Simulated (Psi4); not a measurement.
# HfH4O4 (SMILES O[Hf](O)(O)O) at wB97X-V/def2-SVP (core potential)

Aim: the vertical singlet–triplet gap of HfH4O4 at wB97X-V/def2-SVP (core potential), from 2 runs. 

The calculation is run with Psi4 1.11.

10 further runs of the same task are left out: 8 that didn't finish, 2 set aside as unsound or not needed.

### Step 1. Starting point

HfH4O4 has 9 atoms, charge 0, and is taken as a singlet. As SMILES, `O[Hf](O)(O)O`. Geometry: relaxed at PBE0-D4/def2-TZVP. This is one conformer, not always the lowest.

Bond lengths: O1–Hf2 1.935 Å, Hf2–O3 1.935 Å, Hf2–O4 1.935 Å, Hf2–O5 1.935 Å, O1–H6 0.951 Å, O3–H7 0.951 Å, O4–H8 0.951 Å, O5–H9 0.951 Å. Angles: O1–Hf2–O3 109.7°, O1–Hf2–O4 109.3°, O1–Hf2–O5 109.3°, O3–Hf2–O4 109.3°, O3–Hf2–O5 109.3°, O4–Hf2–O5 109.7°, Hf2–O1–H6 155.7°, Hf2–O3–H7 155.6°, Hf2–O4–H8 155.7°, Hf2–O5–H9 155.6°.

### Step 2. A single-point energy at wB97X-V/def2-SVP (core potential)

File job.in:

```
memory 2.2 GB

molecule geom {
  0 1
  O
  Hf 1 r2
  O 2 r3 1 a3
  O 2 r4 1 a4 3 d4
  O 2 r5 1 a5 4 d5
  H 1 r6 2 a6 3 d6
  H 3 r7 2 a7 1 d7
  H 4 r8 2 a8 1 d8
  H 5 r9 2 a9 1 d9

  r2 = 1.934836
  r3 = 1.934844
  a3 = 109.72882
  r4 = 1.934846
  a4 = 109.34389
  d4 = 119.92069
  r5 = 1.934852
  a5 = 109.34144
  d5 = 120.15769
  r6 = 0.950876
  a6 = 155.65261
  d6 = -99.00518
  r7 = 0.950883
  a7 = 155.64124
  d7 = -99.07291
  r8 = 0.95088
  a8 = 155.65326
  d8 = -141.01142
  r9 = 0.950879
  a9 = 155.63379
  d9 = -20.81999
  symmetry c1
}

set {
  basis def2-SVP
  reference rks
  puream true
  e_convergence 1e-09
  d_convergence 1e-08
  scf_type pk
  dft_radial_points 99
  dft_spherical_points 590
}

E = energy("wb97x-v")
```

The run is started by

```bash
$ psi4 job.in job.out -n 1
```

job.out:

```text
[...]
    !!!  WARNING: ECP capability is in beta. Please check occupations closely.  !!!
[...]
  Running in c1 symmetry.
[...]
  Nuclear repulsion =  209.799067473132112
[...]
  Multiplicity = 1
[...]
  Nalpha       = 24
  Nbeta        = 24
[...]
    Number of basis functions: 108
[...]
   @RKS iter   1:  -350.62505602543121   -1.11547e+00   1.13694e-02 ADIIS/DIIS
[...]
   @RKS iter  12:  -351.21566577258687   -5.05906e-12   6.31984e-09 DIIS
[...]
    Orbital Energies [Eh]
    ---------------------
    Doubly Occupied:
       1A    -19.191215     2A    -19.191111     3A    -19.191108
       4A    -19.191105     5A     -2.592957     6A     -1.438900
       7A     -1.438898     8A     -1.438745     9A     -1.063808
      10A     -1.046518    11A     -1.046172    12A     -1.046167
      13A     -0.601733    14A     -0.582849    15A     -0.582845
      16A     -0.582715    17A     -0.450110    18A     -0.448718
      19A     -0.422396    20A     -0.422391    21A     -0.421726
      22A     -0.400904    23A     -0.396368    24A     -0.396365
[...]
  @RKS Final Energy:  -351.21566577258687
   => Energetics <=
    Nuclear Repulsion Energy =            209.7990674731321121
    One-Electron Energy =                -915.7370225289889731
    Two-Electron Energy =                 383.5629471189378705
    DFT Exchange-Correlation Energy =     -29.0305228056268305
    Empirical Dispersion Energy =           0.0000000000000000
    VV10 Nonlocal Energy =                  0.1898649699589386
    Total Energy =                       -351.2156657725868740
[...]
 Multipole Moments:
 ------------------------------------------------------------------------------------
     Multipole            Electronic (a.u.)      Nuclear  (a.u.)        Total (a.u.)
 ------------------------------------------------------------------------------------
 L = 1.  Multiply by 2.5417464519 to convert [e a0] to [Debye]
 Dipole X            :          0.0002923           -0.0003780           -0.0000857
 Dipole Y            :          0.0001928           -0.0005161           -0.0003233
 Dipole Z            :          0.0000547           -0.0003335           -0.0002788
 Magnitude           :                                                    0.0004355
[...]
```

It took 2.1 min on 1 thread of Intel Xeon 6975P-C (Granite Rapids), shared host; peak memory 1.2 GiB.

### Step 3. The triplet, same level

File input.json:

```json
{
 "schema_name": "qcschema_input",
 "schema_version": 1,
 "molecule": {
  "schema_name": "qcschema_molecule",
  "schema_version": 2,
  "symbols": ["O", "Hf", "O", "O", "O", "H", "H", "H", "H"],
  "geometry": [-0.87962972, 0.17617917, 3.5444837, -5.669e-05, -5.669e-05, -7.559e-05, 3.55699369, 0.73064371, -0.42690803, -0.70545366, -3.36017871, -1.25734817, -1.97215598, 2.45314797, -1.86056765, -1.22832198, -0.48278723, 5.17941805, 4.98358574, 1.75485637, -0.8073099, -0.40360771, -4.84155392, -2.22857292, -3.35135369, 3.56976824, -2.1431006],
  "molecular_charge": 0,
  "molecular_multiplicity": 3,
  "fix_symmetry": "c1",
  "fix_com": true,
  "fix_orientation": true
 },
 "driver": "energy",
 "model": {
  "method": "wb97x-v",
  "basis": "def2-SVP"
 },
 "keywords": {
  "reference": "uks",
  "puream": true,
  "e_convergence": 1e-09,
  "d_convergence": 1e-08,
  "scf_type": "pk",
  "dft_radial_points": 99,
  "dft_spherical_points": 590,
  "maxiter": 100
 }
}
```

The run is started by

```bash
$ psi4 --qcschema input.json -n 1 --memory 2200MB
```

stdout:

```text
[...]
    !!!  WARNING: ECP capability is in beta. Please check occupations closely.  !!!
[...]
  Running in c1 symmetry.
[...]
  Nuclear repulsion =  209.799067305455594
[...]
  Multiplicity = 3
[...]
  Nalpha       = 25
  Nbeta        = 23
[...]
    Number of basis functions: 108
[...]
   @UKS iter   1:  -350.43995670480746   -9.78336e-01   9.90682e-03 ADIIS/DIIS
[...]
   @UKS iter  43:  -350.92186557975378   -2.77396e-11   9.84546e-09 DIIS
[...]
   @S^2 Observed:                2.023475750E+00
[...]
    Orbital Energies [Eh]
    ---------------------
    Alpha Occupied:
       1A    -19.315004     2A    -19.314947     3A    -19.215170
       4A    -19.215114     5A     -2.633106     6A     -1.487281
       7A     -1.478565     8A     -1.474636     9A     -1.171918
      10A     -1.161059    11A     -1.076832    12A     -1.068803
      13A     -0.690948    14A     -0.679449    15A     -0.614739
      16A     -0.607328    17A     -0.568438    18A     -0.544569
      19A     -0.527971    20A     -0.518240    21A     -0.456889
      22A     -0.442616    23A     -0.442021    24A     -0.419766
      25A     -0.109342
    Alpha Virtual:
[...]
  @UKS Final Energy:  -350.92186557975378
   => Energetics <=
    Nuclear Repulsion Energy =            209.7990673054555941
    One-Electron Energy =                -912.9225943735066267
    Two-Electron Energy =                 380.8979300515607065
    DFT Exchange-Correlation Energy =     -28.8843003095889657
    Empirical Dispersion Energy =           0.0000000000000000
    VV10 Nonlocal Energy =                  0.1880317463255895
    Total Energy =                       -350.9218655797537849
[...]
 Multipole Moments:
 ------------------------------------------------------------------------------------
     Multipole            Electronic (a.u.)      Nuclear  (a.u.)        Total (a.u.)
 ------------------------------------------------------------------------------------
 L = 1.  Multiply by 2.5417464519 to convert [e a0] to [Debye]
 Dipole X            :         -0.2613118           -0.0023433           -0.2636551
 Dipole Y            :         -0.0873848           -0.0020597           -0.0894445
 Dipole Z            :         -0.3036184           -0.0031937           -0.3068120
 Magnitude           :                                                    0.4143042
[...]
```

The result, in JSON:

```text
{
 "driver": "energy",
 "model": {
  "method": "wb97x-v",
  "basis": "def2-SVP"
 },
 "success": true,
 "return_result": -350.9218655797538,
 "properties": {
  "calcinfo_nbasis": 108,
  "calcinfo_nmo": 108,
  "calcinfo_nalpha": 25,
  "calcinfo_nbeta": 23,
  "calcinfo_natom": 9,
  "nuclear_repulsion_energy": 209.7990673054556,
  "return_energy": -350.9218655797538,
  "scf_one_electron_energy": -912.9225943735066,
  "scf_two_electron_energy": 380.8979300515607,
  "scf_vv10_energy": 0.1880317463255895,
  "scf_xc_energy": -28.884300309588966,
  "scf_dipole_moment": [-0.2636550925504375, -0.08944449379708397, -0.3068120499129756],
  "scf_total_energy": -350.9218655797538,
  "scf_iterations": 43
 }
}
```

Wall time 7.2 min (1 thread of Intel Xeon 6975P-C (Granite Rapids), shared host); peak memory 1.2 GiB.

### Step 4. Results

At wB97X-V/def2-SVP (core potential):

```
                                        quantity          value
                           singlet: total energy  -351.21567 Eh
                          singlet: dipole moment         0.00 D
                            singlet: HOMO energy      -10.79 eV
                            singlet: LUMO energy        1.92 eV
                          singlet: HOMO–LUMO gap       12.70 eV
                           triplet: total energy  -350.92187 Eh
                          triplet: dipole moment         1.05 D
     triplet: HOMO energy (highest over α and β)       -2.98 eV
                                   triplet: ⟨S²⟩          2.023
vertical energy of the triplet above the singlet       7.995 eV
```

At this shape the triplet lies 7.99 eV (184 kcal/mol) above the singlet.
